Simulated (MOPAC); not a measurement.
# CH6FGeIn (SMILES [CH3][In]([F])[GeH3]) at AM1

Aim: the vertical ionisation energy of CH6FGeIn at AM1, from 2 runs. 

The calculation is run with MOPAC 23.2.5.

8 further runs of the same task are left out: 1 that didn't finish, 7 set aside as unsound or not needed.

## Step 1: The system as given

The species is CH6FGeIn (10 atoms), meant as a singlet with charge 0. SMILES: `[CH3][In]([F])[GeH3]`. Geometry: optimised at AM1.

Bond lengths: C1–In2 2.217 Å, In2–F3 2.012 Å, In2–Ge4 2.491 Å, C1–H5 1.108 Å, C1–H6 1.109 Å, C1–H7 1.106 Å, Ge4–H8 1.552 Å, Ge4–H9 1.551 Å, Ge4–H10 1.551 Å. Some angles: C1–In2–F3 106.2°, C1–In2–Ge4 136.3°, F3–In2–Ge4 117.5°, In2–C1–H5 107.0°, In2–C1–H6 107.2°, In2–C1–H7 110.6°, In2–Ge4–H8 110.1°, In2–Ge4–H9 111.0°, In2–Ge4–H10 111.4°, H5–C1–H6 110.3°.

## Step 2: Vibrational wavenumbers at AM1

ch6fgein.mop

```
AM1 SINGLET FORCE THERMO(200,600,200) THREADS=1 AUX(PRECISION=6)
CH6FGeIn, AM1

C      0.192867 +1     1.995284 +1    -0.939044 +1
In     0.579712 +1    -0.016033 +1    -0.090275 +1
F      2.565227 +1    -0.310512 +1    -0.229828 +1
Ge    -0.784434 +1    -1.837889 +1     0.922091 +1
H      0.749393 +1     2.056779 +1    -1.895509 +1
H      0.587433 +1     2.737108 +1    -0.215644 +1
H     -0.890343 +1     2.147382 +1    -1.102713 +1
H      0.102954 +1    -3.082081 +1     1.193020 +1
H     -1.399927 +1    -1.385718 +1     2.272204 +1
H     -1.942043 +1    -2.268058 +1    -0.016624 +1
```

Started as:

```bash
$ mopac ch6fgein.mop
```

ch6fgein.out:

```text
MOPAC v23.2.5
AM1 CALCULATION RESULTS
[...]
           Empirical Formula: C H6 In F Ge  =    10 atoms
      MOLECULAR POINT GROUP   :   C1
[...]
 DIPOLE           X         Y         Z       TOTAL
 POINT-CHG.    -0.641    -4.499    -0.004     4.544
 HYBRID         0.124     1.730     0.017     1.735
 SUM           -0.517    -2.769     0.014     2.817
          GRADIENT NORM =   0.01531
[...]
          ZERO POINT ENERGY      35.113 KCAL/MOL
[...]
 FREQUENCY            52.49         Ge 4 -- H  9         +24.3% (513.1%)      0.1%
[...]
 FREQUENCY            58.31         C  1 -- H  6         +34.1% (999.0%)      0.2%
[...]
 FREQUENCY          1953.61         Ge 4 -- H  9         +50.2% ( 70.9%)     99.1%
[...]
 FREQUENCY          3086.88         C  1 -- H  6         +57.5% ( 78.1%)     98.3%
[...]
 FREQUENCY          3101.53         C  1 -- H  7         +53.7% ( 75.4%)     98.8%
[...]
 FREQUENCY          3171.57         C  1 -- H  7         +45.7% ( 65.0%)     98.8%
[...]
   TEMP. (K)   PARTITION FUNCTION   H.O.F.    ENTHALPY  HEAT CAPACITY ENTROPY
                                   KCAL/MOL   CAL/MOLE    CAL/K/MOL  CAL/K/MOL
 298.00  VIB.     0.1477D+04                  4054.1343    22.7836    28.1071
         ROT.     0.3868D+06                   888.2803     2.9808    28.5474
         INT.     0.5714D+09                  4942.4146    25.7644    56.6546
         TRA.     0.3251D+28                  1480.4672     4.9680    42.1259
         TOT.                       -3.170    6422.8818    30.7324    98.7805
 200.00  VIB.     0.1364D+03                  2049.2119    17.8347    20.0144
         ROT.     0.2127D+06                   596.1613     2.9808    27.3587
[...]
           FORCE CONSTANT IN CARTESIAN COORDINATES (Millidynes/A)
    ATOM   CHEMICAL       X               Y               Z
   NUMBER   SYMBOL  FORCE CONSTANT  FORCE CONSTANT  FORCE CONSTANT
      1       C        4.063084        7.606138        7.365203
      2      In        2.689321        3.058364        0.469380
      3       F        0.321083        2.376756        0.023836
      4      Ge        2.680491        2.835555        3.293239
      5       H        0.847119        2.685371        2.962452
      6       H        0.844854        1.073794        4.551707
      7       H        1.040504        4.694082        0.845386
      8       H        1.807171        0.512864        0.160522
      9       H        0.126331        0.688180        1.670717
     10       H        0.150517        1.016411        1.320133
[...]
 * JOB ENDED NORMALLY *
[...]
```

Run time: 0.26 s. Hardware: 1 thread of Arm Neoverse N1, shared host.

## Step 3: The doublet cation: the energy at AM1

input.mop

```
DISP CHARGE=1 UHF 1SCF AM1 AUX(PRECISION=9) THREADS=1
CH6FGeIn

C 0.192867 1 1.995284 1 -0.939044 1
In 0.579712 1 -0.016033 1 -0.090275 1
F 2.565227 1 -0.310512 1 -0.229828 1
Ge -0.784434 1 -1.837889 1 0.922091 1
H 0.749393 1 2.056779 1 -1.895509 1
H 0.587433 1 2.737108 1 -0.215644 1
H -0.890343 1 2.147382 1 -1.102713 1
H 0.102954 1 -3.082081 1 1.193020 1
H -1.399927 1 -1.385718 1 2.272204 1
H -1.942043 1 -2.268058 1 -0.016624 1
```

Started as:

```bash
$ mopac input.mop
```

input.out:

```text
MOPAC v23.2.5
AM1 CALCULATION RESULTS
[...]
           Empirical Formula: C H6 In F Ge  =    10 atoms
      MOLECULAR POINT GROUP   :   C1
[...]
     SCF FIELD WAS ACHIEVED
[...]
                              SUM =        205.98034 KCAL/MOL = FINAL HEAT OF FORMATION
          TOTAL ENERGY            =       -822.07342 EV
          ELECTRONIC ENERGY       =      -1909.37654 EV
          CORE-CORE REPULSION     =       1087.30312 EV
          COSMO AREA              =        147.43 SQUARE ANGSTROMS
          COSMO VOLUME            =        137.27 CUBIC ANGSTROMS
          IONIZATION POTENTIAL    =         15.374482 EV
          ALPHA SOMO LUMO (EV)    =        -15.374 -7.125
          BETA  SOMO LUMO (EV)    =        -16.012 -8.657
          NO. OF ALPHA ELECTRONS  =         12
          NO. OF BETA  ELECTRONS  =         11
          MOLECULAR WEIGHT        =        224.4668         POINT GROUP:  C1
[...]
                             CARTESIAN COORDINATES
   1    C        0.192867000     1.995284000    -0.939044000
   2   In        0.579712000    -0.016033000    -0.090275000
   3    F        2.565227000    -0.310512000    -0.229828000
   4   Ge       -0.784434000    -1.837889000     0.922091000
   5    H        0.749393000     2.056779000    -1.895509000
   6    H        0.587433000     2.737108000    -0.215644000
   7    H       -0.890343000     2.147382000    -1.102713000
   8    H        0.102954000    -3.082081000     1.193020000
   9    H       -1.399927000    -1.385718000     2.272204000
  10    H       -1.942043000    -2.268058000    -0.016624000
           Empirical Formula: C H6 In F Ge  =    10 atoms
[...]
              NET ATOMIC CHARGES AND DIPOLE CONTRIBUTIONS
  ATOM NO.   TYPE          CHARGE      No. of ELECS.   s-Pop       p-Pop
    1          C          -0.238463        4.2385     1.28440     2.95406
    2         In           0.644433        2.3556     1.40754     0.94803
    3          F          -0.382895        7.3829     1.89489     5.48800
    4         Ge           0.267224        3.7328     0.92476     2.80802
    5          H           0.166885        0.8331     0.83312
    6          H           0.162809        0.8372     0.83719
    7          H           0.153950        0.8460     0.84605
    8          H           0.081874        0.9181     0.91813
    9          H           0.072103        0.9279     0.92790
   10          H           0.072080        0.9279     0.92792
 DIPOLE           X         Y         Z       TOTAL
 POINT-CHG.    -6.104     1.280     0.268     6.243
 HYBRID         2.697     1.600    -1.080     3.317
 SUM           -3.407     2.880    -0.812     4.534
[...]
                    (S**2)  =    0.793979
[...]
 * JOB ENDED NORMALLY *
[...]
```

It took 0.04 s on 1 thread of Arm Neoverse N1, shared host.

## Step 4: Results

Level: AM1.

| quantity | value |
| --- | --- |
| run 2, AM1: heat of formation | -3.2 kcal/mol |
| run 2, AM1: lowest harmonic wavenumber | 52 cm⁻¹ |
| run 2, AM1: highest harmonic wavenumber | 3172 cm⁻¹ |
| run 2, AM1: zero-point energy | 146.9 kJ/mol |
| doublet cation: total energy | -30.21064 Eh |
| doublet cation: HOMO energy (over α and β) | -15.37 eV |
| doublet cation: LUMO energy (over α and β) | -8.66 eV |
| doublet cation: heat of formation | 206.0 kcal/mol |
| doublet cation: ⟨S²⟩ | 0.794 |
| vertical ionisation energy (to the doublet cation) | 9.070 eV |

**Reading.** The vertical ionisation energy comes to 9.07 eV (209 kcal/mol). All 24 modes (run 2, AM1) are real, so the shape is a minimum at this level.
